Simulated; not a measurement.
# Ti2ZnN: the cost of one run

Computed with an electronic-structure code (DFT PBE, scalar-relativistic, plane waves, PAW, unless a step's input says otherwise).

1 further run of the same task is left out (set aside as unsound or not needed).

## Step 1: The system as given

Symmetry: P-3m1, No. 164, trigonal system. The conventional cell has a = 2.978 Å, b = 2.978 Å, c = 6.849 Å, α = 90.00°, β = 90.00°, γ = 120.00°. Ti (site symmetry 3m) has 3 N at 2.07 Å as nearest neighbours. Around Zn (site symmetry -3m) lie 6 Ti at 2.84 Å and 6 Zn at 2.98 Å. Around N (site symmetry -3m) lie 6 Ti at 2.07 Å.

Structure file:

```
CELL_PARAMETERS angstrom
2.97847 0.00000 0.00000
-1.48923 2.57943 0.00000
0.00000 0.00000 6.84878
ATOMIC_POSITIONS crystal
Ti 0.33333 0.66667 0.83060
Ti 0.66667 0.33333 0.16940
Zn 0.00000 0.00000 0.50000
N 0.00000 0.00000 0.00000
```

The cell was relaxed beforehand at this level, from a generated guess; it needn't be the stable form of this composition. At a tolerance of 0.05 Å it has space group P-3m1 (No. 164); it has 13.15 Å³/atom, an uncorrected energy of -0.98 eV/atom over the elements.

## Step 2: Bands, states and charges

The input, input.yaml:

```yaml
crystal:
  lattice:
    - [2.9784699963, 0.0, 0.0]
    - [-1.4892349982, 2.5794306812, 0.0]
    - [0.0, 0.0, 6.8487787994]
  atoms:
    - { symbol: Ti, position: [0.3333333333, 0.6666666667, 0.830600395] }
    - { symbol: Ti, position: [0.6666666667, 0.3333333333, 0.169399605] }
    - { symbol: Zn, position: [0.0, 0.0, 0.5] }
    - { symbol: "N", position: [0.0, 0.0, 0.0] }
basis:
  ecutwfc: 420
kpoints:
  mp_grid: { grid: [18, 18, 8] }
  band_path:
    path:
      - [[0.0, 0.0, 0.0], [0.5, 0.0, 0.0], [0.33333333, 0.33333333, 0.0], [0.0, 0.0, 0.0], [0.0, 0.0, 0.5], [0.5, 0.0, 0.5], [0.33333333, 0.33333333, 0.5], [0.0, 0.0, 0.5]]
      - [[0.5, 0.0, 0.5], [0.5, 0.0, 0.0]]
      - [[0.33333333, 0.33333333, 0.5], [0.33333333, 0.33333333, 0.0]]
    npoints: 14
hamiltonian:
  xc: pbe
scf:
  occupations: { method: gaussian, width: 0.1 }
  n_extra_bands: 10
output:
  forces: true
  stress: true
  eigenvalues: true
  populations: true
  dos: { projected: true, de: 0.02, nscf_kmesh: { grid: [22, 22, 10] } }
  bader: true
  write_density: true
  write_potential: true
  elf: true
  volumetric_format: npy
```

Launch:

```console
$ dft run input.yaml --threads 1 --pin off --max-ram 2560MiB --backend cpu --events-out ev --progress --plain --runs-dir out
```

**Question.** How long does this run take on 1 thread of Intel Xeon Platinum 8488C (Sapphire Rapids), shared host, and how much memory does it need?

About 48 s, with a peak of 0.8 GiB.
